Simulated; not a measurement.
C2H5NOSe, SMILES NC1(O)C[Se]1, energies of removing a hydrogen

Computed with an electronic-structure code, Python API.

Input file `c2h5nose.xyz`:
```text
10

N    -1.23150   -0.66150   -0.09580
C     0.13460   -0.32080    0.08350
O     0.71470   -0.93720    1.16500
C     0.63760    1.07670   -0.17550
Se    1.23070   -0.21300   -1.56540
H    -1.81130   -0.11810    0.65120
H    -1.57820   -0.21110   -1.01230
H     0.84790   -1.88060    0.92850
H     1.36430    1.46230    0.54430
H    -0.22560    1.75200   -0.52050
```

`bde_c2h5nose.py`
```python
'''Cost of removing each kind of hydrogen from C2H5NOSe, fragments frozen.'''

import dft as az

BASIS_SET = '6-31G*'
XC = 'B3LYP'


def energy_of(molecule, charge=0, unpaired=0):
    calc = molecule.calculation().basis(gaussian=BASIS_SET).functional(XC)
    if charge:
        calc = calc.charge(charge)
    if unpaired:
        calc = calc.spin('collinear', total=unpaired)
    return calc.run(threads=1, pin='off').report['free_energy_ev']

def without(molecule, index):
    rest = az.Crystal.molecule()
    for i, site in enumerate(molecule.cartesian_sites):
        if i != index:
            rest = rest.atom(site.symbol, site.position_ang)
    return rest


def main() -> None:
    c2h5nose = az.Crystal.molecule_from_extxyz('c2h5nose.xyz')

    whole = energy_of(c2h5nose, 0)
    hydrogen = energy_of(az.Crystal.molecule().atom('H', (0, 0, 0)), 0, 1)
    print(f'E(molecule) = {whole:.5f} eV, E(H) = {hydrogen:.5f} eV')
    for index in [6, 7, 9]:
        radical = energy_of(without(c2h5nose, index), 0, 1)
        print(f'H{index}: homolysis {23.060548 * (radical + hydrogen - whole):.1f} kcal/mol')
        anion = energy_of(without(c2h5nose, index), -1)
        print(f'H{index}: loss of a proton {23.060548 * (anion - whole):.1f} kcal/mol')


if __name__ == '__main__':
    main()
```

```console
$ python bde_c2h5nose.py
E(molecule) = -71033.67153 eV, E(H) = -13.61312 eV
H6: homolysis 103.9 kcal/mol
H6: loss of a proton 399.6 kcal/mol
H7: homolysis 98.7 kcal/mol
H7: loss of a proton 373.4 kcal/mol
H9: homolysis 107.1 kcal/mol
H9: loss of a proton 410.3 kcal/mol
```

What to keep in mind:
- Total energies depend on the basis set; only differences at equal settings carry meaning.
- The geometry is a force-field or estimated start, not a minimum of this method, and the basis set is short of its limit. All parts are taken at fixed geometry, without zero-point energy.
- b3lyp holds the VWN-RPA fit, as in Gaussian; the form of ORCA and Turbomole is b3lyp5.
- The spin-orbit lowering of heavy atoms is left out.
- Anions want diffuse functions, which this basis lacks.
- It ran for 44 s on 1 thread of Arm Neoverse V2, on a shared host, peak memory 0.38 GiB.

(Lines on the test bed's own set-up are left out of the output.)
